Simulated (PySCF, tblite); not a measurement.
# C8H6O2P−: geometry, infrared bands and NMR shifts

Wanted: the infrared bands and NMR shifts of C8H6O2P− (`C#C[P@@](=O)([O-])c1ccccc1`), by calculation.

Computed with tblite 0.8.0 and PySCF 2.14.0, with density-fitted response routines of our own, on a single molecule in the gas phase. Atoms are numbered from 0 throughout.

## Step 1: Starting geometry

17 atoms, charge -1, multiplicity 1; geometry from: force field or distance geometry start.

Bonds of the start (Å): C0–C1 1.21, C1–P2 1.78, P2–O3 1.52, P2–O4 1.69, P2–C5 1.82, C5–C6 1.38, C6–C7 1.39, C7–C8 1.38, C8–C9 1.38, C9–C10 1.38, C10–C5 1.38, C0–H11 1.06, C6–H12 1.07, C7–H13 1.09, C8–H14 1.09, C9–H15 1.08, C10–H16 1.08.

## Step 2: Geometry optimisation with GFN2-xTB

Job settings and geometry (Å):

```
{"job": {"kind": "relax", "xc": "GFN2-xTB", "basis": "xTB"}, "charge": -1, "multiplicity": 1}
C      3.473000     1.096300     0.840400
C      2.764400     0.266800     0.307100
P      1.728100    -0.958200    -0.452000
O      2.094900    -1.054300    -1.919600
O      1.911100    -2.430700     0.360500
C      0.018200    -0.361100    -0.279300
C     -0.542300     0.447400    -1.253600
C     -1.847300     0.848700    -1.006200
C     -2.536400     0.458800     0.124400
C     -1.949700    -0.346200     1.084200
C     -0.653400    -0.753100     0.860600
H      4.088500     1.825900     1.297900
H     -0.005100     0.746300    -2.133300
H     -2.365100     1.477000    -1.730700
H     -3.562400     0.774100     0.323000
H     -2.470600    -0.647900     1.976700
H     -0.152900    -1.377900     1.590000
```

On the command line:

```bash
OMP_NUM_THREADS=1 python probes_run.py task.json out
```

One launch serves the whole session: the jobs run in the order shown.

The program printed:

```text
step      E/eV     max force
  0    -844.66476    6.552
  1    -845.41468    3.807
  2    -844.94041    8.160
  3    -845.52793    1.496
  4    -845.54856    1.515
  5    -845.57271    0.488
  6    -845.59334    0.548
  7    -845.60373    0.577
  8    -845.60773    0.186
  9    -845.60964    0.162
 10    -845.61130    0.231
 11    -845.61304    0.183
 12    -845.61457    0.107
 13    -845.61590    0.093
 14    -845.61678    0.110
 15    -845.61732    0.068
 16    -845.61776    0.053
 17    -845.61826    0.084
 18    -845.61880    0.103
 19    -845.61932    0.068
 20    -845.61982    0.057
 21    -845.62033    0.065
 22    -845.62082    0.081
 23    -845.62124    0.057
 24    -845.62159    0.037
 25    -845.62190    0.051
 26    -845.62219    0.064
 27    -845.62243    0.043
 28    -845.62263    0.030
 29    -845.62285    0.046
 30    -845.62310    0.060
 31    -845.62332    0.048
 32    -845.62349    0.034
 33    -845.62363    0.038
 34    -845.62380    0.051
 35    -845.62396    0.048
 36    -845.62409    0.031
 37    -845.62419    0.026
 38    -845.62428    0.042
 39    -845.62437    0.043
 40    -845.62447    0.027
 41    -845.62456    0.026
 42    -845.62467    0.043
 43    -845.62481    0.053
 44    -845.62496    0.043
 45    -845.62510    0.033
 46    -845.62525    0.034
 47    -845.62544    0.053
 48    -845.62569    0.067
 49    -845.62597    0.059
 50    -845.62625    0.035
 51    -845.62654    0.041
 52    -845.62686    0.063
 53    -845.62719    0.060
 54    -845.62746    0.057
 55    -845.62765    0.032
 56    -845.62777    0.023
 57    -845.62784    0.036
 58    -845.62790    0.035
 59    -845.62796    0.035
 60    -845.62800    0.014
 61    -845.62803    0.015
 62    -845.62806    0.033
 63    -845.62809    0.033
 64    -845.62813    0.022
 65    -845.62816    0.016
 66    -845.62821    0.037
 67    -845.62829    0.061
 68    -845.62839    0.068
 69    -845.62848    0.043
 70    -845.62853    0.015
 71    -845.62856    0.019
 72    -845.62859    0.031
 73    -845.62861    0.029
 74    -845.62863    0.014
 75    -845.62864    0.006
```

Step by step: (not every step is listed) (the energy doesn't fall at every step)

```tsv
step	energy from step 0 (eV)	largest force (eV/Å)
0	0.0000	6.5518
1	-0.7499	3.8066
2	-0.2757	8.1600
3	-0.8632	1.4961
4	-0.8838	1.5153
5	-0.9080	0.4882
6	-0.9286	0.5480
7	-0.9390	0.5768
8	-0.9430	0.1862
14	-0.9520	0.1100
20	-0.9551	0.0567
26	-0.9574	0.0641
32	-0.9587	0.0339
38	-0.9595	0.0422
44	-0.9602	0.0430
50	-0.9615	0.0352
56	-0.9630	0.0228
62	-0.9633	0.0328
68	-0.9636	0.0685
70	-0.9638	0.0150
71	-0.9638	0.0188
72	-0.9638	0.0311
73	-0.9638	0.0291
74	-0.9639	0.0136
75	-0.9639	0.0059
```

Close pairs (by a distance rule), those that changed most:

```tsv
bond	before (Å)	after (Å)	change (Å)
P2–O4	1.692	1.487	-0.204
C1–P2	1.775	1.818	+0.043
P2–O3	1.516	1.487	-0.029
P2–C5	1.819	1.841	+0.021
C0–C1	1.214	1.201	-0.013
C8–H14	1.092	1.084	-0.008
C9–H15	1.077	1.084	+0.007
C6–H12	1.073	1.080	+0.007
```

The final coordinates are the input of the step that follows.

## Step 3: Vibrational analysis with GFN2-xTB

Job settings and geometry (Å):

```
{"job": {"kind": "ir", "xc": "GFN2-xTB", "basis": "xTB"}, "charge": -1, "multiplicity": 1}
C      3.240372     1.131879     0.842520
C      2.612707     0.262430     0.301613
P      1.771498    -1.108919    -0.544515
O      2.108033    -1.068963    -1.992567
O      1.979900    -2.361548     0.229653
C      0.072140    -0.459521    -0.264416
C     -0.516264     0.375357    -1.198179
C     -1.789645     0.872349    -0.985465
C     -2.479804     0.533060     0.167397
C     -1.893936    -0.304193     1.103580
C     -0.620529    -0.798298     0.884880
H      3.776095     1.903130     1.320638
H      0.041509     0.617812    -2.091083
H     -2.251465     1.525146    -1.716835
H     -3.477635     0.920516     0.335800
H     -2.436961    -0.569375     2.003132
H     -0.143013    -1.458832     1.593936
```

The program printed:

```text
mode    cm-1     km/mol
  1     -14.3      0.68
  2      51.8      0.72
  3     105.7      0.09
  4     122.0      0.38
  5     126.1      5.10
  6     270.7      2.82
  7     287.7      5.18
  8     306.2      0.00
  9     356.7      0.02
 10     401.9     18.02
 11     426.3      3.51
 12     462.0      6.11
 13     510.0     95.56
 14     586.8      0.22
 15     619.0    113.36
 16     639.4     19.90
 17     641.0     48.04
 18     663.0     18.86
 19     695.6     74.85
 20     738.7      1.09
 21     878.9      0.00
 22     891.7      0.01
 23     923.8      0.01
 24     925.6      0.10
 25     975.9      1.65
 26    1075.8      0.78
 27    1090.2    209.69
 28    1103.7      0.00
 29    1141.3     78.19
 30    1183.2      0.28
 31    1188.1      0.37
 32    1239.8    301.84
 33    1271.1      6.52
 34    1328.9      0.43
 35    1433.2      0.28
 36    1463.2      2.64
 37    1592.4      2.76
 38    1593.0      1.34
 39    2201.6      2.27
 40    3021.9      1.05
 41    3029.3    126.89
 42    3043.6    184.38
 43    3082.2     14.98
 44    3082.5     27.57
 45    3322.3     35.24
```

The strongest bands and the atoms that carry them (share of the mass-weighted mode):

```tsv
cm⁻¹	km/mol	atoms
510	95.6	P2 37 %, O3 16 %, O4 16 %
619	113.4	P2 42 %, C0 17 %, C1 11 %
696	74.8	P2 19 %, C8 14 %, C7 12 %, C9 12 %
1090	209.7	O4 34 %, O3 34 %, P2 19 %
1141	78.2	C5 36 %, H16 14 %, H12 14 %
1240	301.8	P2 45 %, O3 27 %, O4 27 %
3029	126.9	H13 46 %, H15 46 %
3044	184.4	H14 49 %, H13 21 %, H15 20 %
```

## Step 4: Chemical shifts: PBE0/pcSseg-1

Settings changed since step 3:

```diff
@@ -1,2 +1,2 @@
-{"job": {"kind": "ir", "xc": "GFN2-xTB", "basis": "xTB"}, "charge": -1, "multiplicity": 1}
+{"job": {"kind": "nmr", "xc": "PBE0", "basis": "pcSseg-1"}, "charge": -1, "multiplicity": 1}
 C      3.240372     1.131879     0.842520
```

With the program's defaults for keys left out, this is: GIAO PBE0/pcSseg-1 NMR shielding, non-relativistic, gas phase.

The program printed:

```text
coarse grid: 16208 points
cycle   1  E = -799.1830991862  dE =  2.236e+00  |g| = 1.241e+00  |ddm| = 4.533e+00
cycle   2  E = -798.3067523609  dE =  8.763e-01  |g| = 2.376e+00  |ddm| = 5.588e+00
cycle   3  E = -799.4690376378  dE = -1.162e+00  |g| = 3.109e-01  |ddm| = 4.538e+00
cycle   4  E = -799.4925289670  dE = -2.349e-02  |g| = 1.051e-01  |ddm| = 6.158e-01
cycle   5  E = -799.4943256492  dE = -1.797e-03  |g| = 6.426e-02  |ddm| = 1.495e-01
cycle   6  E = -799.4953931552  dE = -1.068e-03  |g| = 1.387e-02  |ddm| = 6.683e-02
cycle   7  E = -799.4954282663  dE = -3.511e-05  |g| = 7.141e-03  |ddm| = 1.825e-02
cycle   8  E = -799.4954408066  dE = -1.254e-05  |g| = 1.589e-03  |ddm| = 6.789e-03
cycle   9  E = -799.4954414473  dE = -6.407e-07  |g| = 3.197e-04  |ddm| = 2.195e-03
final grid: 156240 points
cycle  10  E = -799.5842334042  dE = -3.267e-05  |g| = 1.107e-02  |ddm| = 5.607e-02
cycle  11  E = -799.5841954674  dE =  3.794e-05  |g| = 1.779e-02  |ddm| = 3.637e-02
cycle  12  E = -799.5842591286  dE = -6.366e-05  |g| = 2.352e-03  |ddm| = 2.431e-02
cycle  13  E = -799.5842602428  dE = -1.114e-06  |g| = 4.507e-04  |ddm| = 2.565e-03
cycle  14  E = -799.5842602731  dE = -3.036e-08  |g| = 3.063e-04  |ddm| = 6.636e-04
cycle  15  E = -799.5842602968  dE = -2.364e-08  |g| = 4.741e-05  |ddm| = 2.756e-04
cycle  16  E = -799.5842602972  dE = -3.736e-10  |g| = 2.655e-05  |ddm| = 5.938e-05
converged SCF energy = -799.5842602972

GIAO shielding tensors (ppm)
atom      isotropic    diamagn.    paramagn.     s11        s22        s33       span
  0 C      108.080     261.606    -153.526     45.524     52.006    226.710    181.186
  1 C       85.126     273.020    -187.894    -23.351    -17.026    295.756    319.107
  2 P      351.655     959.539    -607.884    211.430    291.263    552.272    340.842
  3 O      176.701     396.944    -220.243    105.041    197.492    227.570    122.529
  4 O      176.202     396.928    -220.726    103.957    197.046    227.603    123.646
  5 C       27.754     267.896    -240.141    -57.779    -32.084    173.127    230.907
  6 C       48.978     251.108    -202.130    -58.485     27.313    178.108    236.593
  7 C       57.632     255.413    -197.782    -52.031     50.854    174.072    226.103
  8 C       58.307     254.619    -196.312    -51.489     51.967    174.442    225.931
  9 C       57.622     255.422    -197.800    -52.090     50.868    174.086    226.175
 10 C       48.882     251.170    -202.289    -58.657     27.235    178.067    236.724
 11 H       30.426      35.444      -5.019     25.998     26.016     39.263     13.265
 12 H       23.498      33.758     -10.259     19.288     21.990     29.216      9.928
 13 H       24.540      31.762      -7.223     21.109     25.111     27.399      6.291
 14 H       24.713      31.074      -6.361     21.412     25.418     27.310      5.899
 15 H       24.538      31.788      -7.249     21.113     25.100     27.402      6.289
 16 H       23.500      33.762     -10.262     19.313     21.968     29.220      9.906
```

Wall time 84 s (1 thread of Arm Neoverse N1, shared host); peak memory 1.1 GiB.

The references, computed at this level on geometries of the same kind, shield at (ppm): 1H TMS 31.72, 13C TMS 186.9, 17O H2O 336.1, 31P H3PO4 318.4. Their shielding less the atom's gives the shift. The references are single molecules in the gas phase, so shifts against H2O, NH3 or PH3 are not on the usual liquid scales. Atoms listed in one row are averaged.

```tsv
atoms	environment	σ (ppm)	δ (ppm)
C5	substituted aromatic carbon	27.8	159.2
C6, C10	aromatic CH	48.9	138.0
C7, C9	aromatic CH	57.6	129.3
C8	aromatic CH	58.3	128.6
C1	alkyne carbon	85.1	101.8
C0	terminal alkyne carbon	108.1	78.8
H12, H16	hydrogen on an aromatic CH	23.50	8.22
H13, H15	hydrogen on an aromatic CH	24.54	7.18
H14	hydrogen on an aromatic CH	24.71	7.00
H11	hydrogen on a terminal alkyne carbon	30.43	1.29
P2	phosphorus bonded to 2 C, 2 O	351.7	-33.3
O3, O4	oxygen of a delocalised unit	176.5	159.6
```

Charges from the same density, by scheme (e):

```tsv
atoms	Mulliken	IAO	Hirshfeld	ESP fit
C0	-0.47	-0.29	-0.17	-0.44
C1	-0.06	-0.32	-0.12	-0.17
P2	1.33	1.75	0.35	1.10
O3, O4	-0.67	-0.99	-0.47	-0.75
C5	-0.52	-0.26	-0.05	-0.19
C6, C10	0.00	-0.14	-0.05	-0.03
C7, C9	-0.09	-0.17	-0.07	-0.20
C8	-0.10	-0.17	-0.07	-0.15
```

Mayer bond orders: C0–C1 2.66, C1–P2 0.68, P2–O3 1.78, P2–O4 1.78, P2–C5 0.79, C5–C6 1.43, C6–C7 1.41, C7–C8 1.43, C8–C9 1.43, C9–C10 1.41, C10–C5 1.43.

Ring of atoms C5, C6, C7, C8, C9, C10: NICS(0) -8.8, NICS(1) -11.7, NICS(1)zz -29.1 ppm.

## Step 5: Summary of results

```
                                 quantity                                        value
strongest single infrared mode (GFN2-xTB)                        1240 cm⁻¹, 302 km/mol
             zero-point energy (GFN2-xTB)                                71.6 kcal/mol
   13C shifts against TMS (PBE0/pcSseg-1)  159.2, 138.0, 129.3, 128.6, 101.8, 78.8 ppm
    1H shifts against TMS (PBE0/pcSseg-1)                   8.22, 7.18, 7.00, 1.29 ppm
 31P shifts against H3PO4 (PBE0/pcSseg-1)                                    -33.3 ppm
   17O shifts against H2O (PBE0/pcSseg-1)                                    159.6 ppm
```

In words: The optimisation took 75 steps and gained 0.964 eV; among the bonded pairs, P2–O4 changed most, from 1.692 to 1.487 Å. The lowest mode is slightly imaginary (14i cm⁻¹), a soft motion within the noise of the Hessian, so the minimum is not strictly shown. The strongest single mode, at 1240 cm⁻¹, has its largest shares on P2, O3 and O4 (the list is cut at 3 atoms). Unscaled tight-binding wavenumbers are off by several per cent, some by more. Its intensities can rank the bands wrongly. At PBE0/pcSseg-1: The widest tensor belongs to P2: span 341 ppm, with a paramagnetic part of -608 ppm. NICS(1)zz of -29 ppm above the planar ring from C5 marks a diatropic (aromatic) ring current.
